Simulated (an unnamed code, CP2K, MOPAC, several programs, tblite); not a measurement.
**Al4Bi3As (ordering on zincblende) from semi-empirical methods to plane-wave DFT**

Al4Bi3As as one 8-atom ordering (Amm2) on the zincblende lattice, relaxed with r2SCAN in the unnamed code, was computed with several methods. Space group Amm2 (No. 38), orthorhombic; a = 4.377 Å, b = 8.762 Å, c = 12.383 Å in the conventional setting, 29.68 Å³ an atom. Around As lie 4 Al at 2.53–2.59 Å; around Bi lie 4 Al at 2.69–2.77 Å; around Bi lie 4 Al at 2.70–2.74 Å; around Al lie 2 As at 2.59 Å and 2 Bi at 2.77 Å; around Al lie 1 As at 2.53 Å and 3 Bi at 2.73–2.74 Å; around Al lie 4 Bi at 2.69–2.70 Å. Simulation only: spin-unpolarised, and no claim that this is the phase found in nature.

```xyz
8
Lattice="4.3774 0.0000 0.0000 0.0000 4.3808 6.1916 0.0000 -4.3808 6.1916" Properties=species:S:1:pos:R:3 pbc="T T T"
As    0.0000    0.0000   -0.0076
Bi    2.1887   -2.2009    3.0926
Bi    2.1887    2.2009    3.0926
Bi    0.0000    0.0000    6.2154
Al    2.1887    0.0000   10.9907
Al    0.0000    2.3269    7.6583
Al    0.0000   -2.3269    7.6583
Al    2.1887    0.0000    4.6411
```

Gaps and times are for a single point on this cell; volume and bulk modulus come from each method's own relaxation or energy curve at fixed shape, which is too stiff where a cell has free coordinates or axes. Times are rough, from shared hosts (Arm Neoverse V2), and each method has its own mesh and cell size. A double dagger marks a value from a curve with shape and coordinates held. PM6 (MOPAC) and PM7 (MOPAC): levels, charges or heat of formation failed a check of plausibility, so no values are given. PM6 (MOPAC), PM7 (MOPAC), GFN1-xTB (tblite), GFN2-xTB (tblite) treat a cluster of cells at its zone centre, which samples few k points: where these miss a band edge, the gap comes out too large for that reason alone. Gaps from k meshes are read at a limited set of points (mesh, symmetry points, PBE's band edges), so each method's own least gap may be somewhat smaller. xTB and the PM methods were fitted mostly to molecules, and can miss a solid's gap by electronvolts. Minimal bases can be far off for gaps. d marks a direct gap, i an indirect one (no mark: not told apart), a dash a value that wasn't computed or didn't pass its checks.

```csv
method,kind,gap (eV),own volume (Å³/atom),bulk modulus (GPa),atoms computed,processor time
GFN1-xTB (tblite),tight binding,0.12,–,–,32,–
GFN2-xTB (tblite),tight binding,0.45,–,–,32,–
"light PBE (260 eV, its own mesh)",light plane-wave,0,–,–,8,4.6 s
PM6 (MOPAC),semi-empirical,–,–,–,32,–
PBE/SZV (CP2K),small basis,0.01,31.29‡,47‡,8,–
PM7 (MOPAC),semi-empirical,–,–,–,32,–
PBE,semilocal,0,30.62,44‡,8,26 s
PBE/DZVP (CP2K),small basis,0,30.70‡,44‡,8,–
r2SCAN,semilocal,0.03 d,29.68,50‡,8,63 s
```

Volumes against r2SCAN's: PBE +3.2 %.

With PBE the bands overlap or touch, or nearly. Semilocal functionals can close a real gap, so this doesn't show a metal; small gaps of other methods may in turn close between the points read or with spin-orbit coupling, and the solid may be a semimetal.

Spin-orbit coupling is left out; in compounds of Pb, Bi, Tl or Hg it can lower a gap by up to about 1 eV, split its edges or invert the bands.
